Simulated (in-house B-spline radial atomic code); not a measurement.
**Cn¹⁰⁸⁺: RPA and G0W0 on different mean-field starts**

Question: which mean-field start gives which removal energy for Cn¹⁰⁸⁺, before and after G0W0?

Program: an in-house B-spline radial atomic code, version 1. Level of theory: RPA, second order, AC-SOSEX and G0W0 (contour deformation) on a scalar-relativistic mean field, all electrons; no spin-orbit coupling, Breit or QED terms, no two-electron picture change. These are calculated values, not measurements, unless marked.

**1. Starting point**

```
element               : copernicium (Z = 112)
charge                : +108
electrons             : 4
configuration         : [He] 2s2 (taken from the isoelectronic series)
next ion, run as well : [He] 2s1
Hamiltonian           : scalar-relativistic (spin-free one-electron X2C), finite nucleus
starts                : Hartree-Fock, PBE, r2SCAN0, ωB97X, TPSS
```

Outer shells as boxes (Hund's rule):

Cn108+
```
[He] core
2s [↑↓]
```

**2. Run with the Hartree-Fock start**

Settings of the run:

```ini
Z = 112
electrons = 4.0
configuration = [He] 2s2
hamiltonian = x2c
method = hf
lmax = 9
rms_radius = 6.071585889341805
spin_polarised = False
box_radius = 1.19
intervals = 57
```

Launch:

```
> python run_gw.py task.json out
```

task.json lists these runs, among others, and the program works through them in turn.

Main fields of the result record, rounded:

```text
status: converged
energies [hartree]:
  mean_field: -19697.13139
  exx_total: -19697.13139
  exchange: -156.0249637
  rpa: -0.60095286
  rpa_summed: -0.60040213
  direct_second_order: -0.60739794
  second_order_exchange: 0.29796981
  sosex: 0.29479798
rpa_by_multipole [hartree]: [-0.231088, -0.313397, -0.0359265, -0.0108648, -0.00453768, -0.00222693, -0.0011515, -0.00064273, -0.000362679, -0.00020386]
polarisability [bohr^3: independent particles, RPA]: [5.76943e-06, 5.51873e-06]
gap [hartree]: 353.6527
levels [hartree]:
  - {"name": "2s", "occ": 1, "e": -1999.599, "sx": -31.97116, "vxc": -31.97116, "sc": -0.1736489, "z": 0.9997361, "qp": -1999.773, "tail": -0.0002749841}
  - {"name": "1s", "occ": 1, "e": -7710.422, "sx": -124.0538, "vxc": -124.0538, "sc": 0.596916, "z": 0.9995424, "qp": -7709.825, "tail": -0.0002919}
  - {"name": "2p", "occ": 0, "e": -1645.947, "sx": -6.19858, "vxc": -6.19858, "sc": -0.07811664, "z": 0.9998664, "qp": -1646.025, "tail": -0.0003733752}
ion_energies [hartree]:
  mean_field: -17697.56193
  exx_total: -17697.56193
  exchange: -136.2468444
  rpa: -0.41925283
  rpa_summed: -0.41891339
  direct_second_order: -0.42173383
  second_order_exchange: 0.23368784
  sosex: 0.23218751
```

Wall time 1.7 s (1 thread, shared host).

In the record, exx_total is the Hartree-Fock functional on the start's orbitals, rpa_summed the RPA energy up to lmax and rpa the same with the tail beyond it, gap the smallest same-spin excitation energy of the start. For a level, e is the start's value, sx and sc the exchange and correlation self-energies, vxc the start's own term, z the quasi-particle weight, and qp = e + sx − vxc + sc + tail. Deeper levels of weight under 0.85 meet poles of the self-energy and are not shown.

The 2s level moves from -54411.87 to -54416.60 eV (weight 1.00).

The largest part of the RPA energy comes from multipole 1 (52 % of the sum).

**3. Run with the PBE start**

The settings differ from step 2 so:

```diff
@@ -4,3 +4,3 @@
 hamiltonian = x2c
-method = hf
+method = pbe,pbe
 lmax = 9
```

Result record:

```text
status: converged
energies [hartree]:
  mean_field: -19707.32513
  exx_total: -19697.08398
  exchange: -156.097909
  rpa: -0.61336705
  rpa_summed: -0.61281619
  direct_second_order: -0.62030643
  second_order_exchange: 0.30437385
  sosex: 0.30095677
rpa_by_multipole [hartree]: [-0.234144, -0.322547, -0.0360979, -0.0108923, -0.00454468, -0.00222894, -0.00115196, -0.000642824, -0.000362707, -0.000203906]
polarisability [bohr^3: independent particles, RPA]: [6.0522e-06, 5.77487e-06]
gap [hartree]: 335.053
levels [hartree]:
  - {"name": "2s", "occ": 1, "e": -1991.048, "sx": -32.06714, "vxc": -23.52814, "sc": -0.1790149, "z": 0.9997166, "qp": -1999.766, "tail": -0.0002751676}
  - {"name": "1s", "occ": 1, "e": -7667.617, "sx": -124.0308, "vxc": -81.31179, "sc": 0.627198, "z": 0.9995117, "qp": -7709.709, "tail": -0.0002925992}
  - {"name": "2p", "occ": 0, "e": -1655.995, "sx": -6.220711, "vxc": -16.29663, "sc": -0.07862587, "z": 0.9998584, "qp": -1645.998, "tail": -0.0003747954}
ion_energies [hartree]:
  mean_field: -17706.70704
  exx_total: -17697.5191
  exchange: -136.312834
  rpa: -0.4249383
  rpa_summed: -0.42459896
  direct_second_order: -0.42752116
  second_order_exchange: 0.23770096
  sosex: 0.23612127
```

Wall time 1.7 s (1 thread, shared host).

The 2s level moves from -54179.18 to -54416.41 eV (weight 1.00).

**4. Run with the r2SCAN0 start**

The settings differ from step 3 so:

```diff
@@ -4,3 +4,3 @@
 hamiltonian = x2c
-method = pbe,pbe
+method = r2scan0
 lmax = 9
```

Result record:

```text
status: converged
energies [hartree]:
  mean_field: -19701.48357
  exx_total: -19697.12042
  exchange: -156.0599471
  rpa: -0.60896854
  rpa_summed: -0.60841885
  direct_second_order: -0.61574344
  second_order_exchange: 0.3021139
  sosex: 0.29877846
rpa_by_multipole [hartree]: [-0.23281, -0.319596, -0.0360189, -0.0108734, -0.00453732, -0.00222545, -0.00115019, -0.00064178, -0.000362052, -0.000203476]
polarisability [bohr^3: independent particles, RPA]: [5.96359e-06, 5.69473e-06]
gap [hartree]: 340.7542
levels [hartree]:
  - {"name": "2s", "occ": 1, "e": -1993.564, "sx": -32.0239, "vxc": -25.9916, "sc": -0.1773372, "z": 0.9997231, "qp": -1999.774, "tail": -0.0002744941}
  - {"name": "1s", "occ": 1, "e": -7681.197, "sx": -124.036, "vxc": -94.84222, "sc": 0.6148862, "z": 0.999521, "qp": -7709.776, "tail": -0.0002918753}
  - {"name": "2p", "occ": 0, "e": -1652.809, "sx": -6.212655, "vxc": -13.08507, "sc": -0.07823476, "z": 0.9998611, "qp": -1646.016, "tail": -0.0003735382}
ion_energies [hartree]:
  mean_field: -17701.82656
  exx_total: -17697.55245
  exchange: -136.280672
  rpa: -0.42276824
  rpa_summed: -0.42242946
  direct_second_order: -0.42531457
  second_order_exchange: 0.23623788
  sosex: 0.23468573
```

Wall time 1.7 s (1 thread, shared host).

Highest level 2s: -54247.63 eV in the start, -54416.61 eV after G0W0, weight 1.00.

**5. Run with the ωB97X start**

The settings differ from step 4 so:

```diff
@@ -4,3 +4,3 @@
 hamiltonian = x2c
-method = r2scan0
+method = wb97x
 lmax = 9
```

Result record:

```text
status: converged
energies [hartree]:
  mean_field: -19710.33644
  exx_total: -19697.08511
  exchange: -156.1176827
  rpa: -0.61116971
  rpa_summed: -0.61061871
  direct_second_order: -0.6180131
  second_order_exchange: 0.30323686
  sosex: 0.29986742
rpa_by_multipole [hartree]: [-0.233637, -0.320873, -0.0360811, -0.0108913, -0.00454499, -0.00222931, -0.00115224, -0.000642999, -0.000362809, -0.00020396]
polarisability [bohr^3: independent particles, RPA]: [5.98812e-06, 5.71645e-06]
gap [hartree]: 338.77
levels [hartree]:
  - {"name": "2s", "occ": 1, "e": -1992.881, "sx": -32.05687, "vxc": -25.35579, "sc": -0.1782333, "z": 0.9997205, "qp": -1999.76, "tail": -0.0002753378}
  - {"name": "1s", "occ": 1, "e": -7674.548, "sx": -124.0608, "vxc": -88.27873, "sc": 0.6206581, "z": 0.9995185, "qp": -7709.71, "tail": -0.0002924167}
  - {"name": "2p", "occ": 0, "e": -1654.111, "sx": -6.21812, "vxc": -14.41123, "sc": -0.0783988, "z": 0.9998601, "qp": -1645.996, "tail": -0.0003747458}
ion_energies [hartree]:
  mean_field: -17710.74271
  exx_total: -17697.51907
  exchange: -136.3387723
  rpa: -0.42398969
  rpa_summed: -0.42365028
  direct_second_order: -0.4265532
  second_order_exchange: 0.23700729
  sosex: 0.23544288
```

It took 2 s on 1 thread, shared host.

Highest level 2s: -54229.05 eV in the start, -54416.25 eV after G0W0, weight 1.00.

**6. Run with the TPSS start**

The settings differ from step 5 so:

```diff
@@ -4,3 +4,3 @@
 hamiltonian = x2c
-method = wb97x
+method = tpss,tpss
 lmax = 9
```

Result record:

```text
status: converged
energies [hartree]:
  mean_field: -19705.28984
  exx_total: -19697.10368
  exchange: -156.0820876
  rpa: -0.61264158
  rpa_summed: -0.61209099
  direct_second_order: -0.61956284
  second_order_exchange: 0.30400588
  sosex: 0.30059787
rpa_by_multipole [hartree]: [-0.233679, -0.322306, -0.036086, -0.0108884, -0.00454286, -0.00222803, -0.00115155, -0.000642598, -0.000362571, -0.000203809]
polarisability [bohr^3: independent particles, RPA]: [6.04518e-06, 5.76852e-06]
gap [hartree]: 335.5334
levels [hartree]:
  - {"name": "2s", "occ": 1, "e": -1991.308, "sx": -32.05466, "vxc": -23.77235, "sc": -0.178909, "z": 0.9997172, "qp": -1999.77, "tail": -0.0002749499}
  - {"name": "1s", "occ": 1, "e": -7669.301, "sx": -124.0274, "vxc": -82.97097, "sc": 0.624998, "z": 0.9995137, "qp": -7709.732, "tail": -0.00029254}
  - {"name": "2p", "occ": 0, "e": -1655.775, "sx": -6.219427, "vxc": -16.07203, "sc": -0.07851524, "z": 0.9998586, "qp": -1646.001, "tail": -0.0003744432}
ion_energies [hartree]:
  mean_field: -17704.93843
  exx_total: -17697.53713
  exchange: -136.2990457
  rpa: -0.42444765
  rpa_summed: -0.42410837
  direct_second_order: -0.42702378
  second_order_exchange: 0.23742116
  sosex: 0.23584567
```

It took 1.7 s on 1 thread, shared host.

G0W0 moves 2s down by 230 eV, to -54416.51 eV.

**7. All runs in one table**

| start | level | mean field (eV) | G0W0 (eV) | weight | RPA (hartree) | RPA+SOSEX (hartree) | α RPA (bohr³) | time |
| --- | --- | --- | --- | --- | --- | --- | --- | --- |
| Hartree-Fock | 2s | -54411.87 | -54416.60 | 1.000 | -0.60095 | -0.30615 | 5.519e-06 | 1.7 s |
| PBE | 2s | -54179.18 | -54416.41 | 1.000 | -0.61337 | -0.31241 | 5.775e-06 | 1.7 s |
| r2SCAN0 | 2s | -54247.63 | -54416.61 | 1.000 | -0.60897 | -0.31019 | 5.695e-06 | 1.7 s |
| ωB97X | 2s | -54229.05 | -54416.25 | 1.000 | -0.61117 | -0.31130 | 5.716e-06 | 2 s |
| TPSS | 2s | -54186.26 | -54416.51 | 1.000 | -0.61264 | -0.31204 | 5.769e-06 | 1.7 s |

Times are single runs on a shared host.

Energy to remove one electron as a difference of total energies (eV), each species on its own start:

| start | mean field | HF functional | RPA | RPA+SOSEX | second order |
| --- | --- | --- | --- | --- | --- |
| Hartree-Fock | 54411.1 | 54411.1 | 54416.0 | 54414.3 | 54414.4 |
| PBE | 54439.6 | 54410.9 | 54416.1 | 54414.3 | 54414.4 |
| r2SCAN0 | 54413.4 | 54411.0 | 54416.1 | 54414.3 | 54414.4 |
| ωB97X | 54411.7 | 54411.0 | 54416.1 | 54414.3 | 54414.4 |
| TPSS | 54432.3 | 54411.0 | 54416.1 | 54414.3 | 54414.4 |

**8. Outcome**

```
                                       quantity                       value
highest level, mean field (range over the runs)   -54411.87 to -54179.18 eV
      highest level, G0W0 (range over the runs)   -54416.61 to -54416.25 eV
                         RPA correlation energy  -0.6134 to -0.6010 hartree
                                      RPA+SOSEX  -0.3124 to -0.3062 hartree
```

**Reading.** Across the starts the mean-field level varies by 233 eV and the G0W0 level by 0.36 eV (0.15 % as much). Semilocal starts leave the level too high; G0W0 lowers it by 230 to 237 eV. The RPA energy is largest in size on PBE and smallest on Hartree-Fock, 2.0 % apart; over the runs it loosely follows the gap of the start, as smaller excitation energies give more correlation.
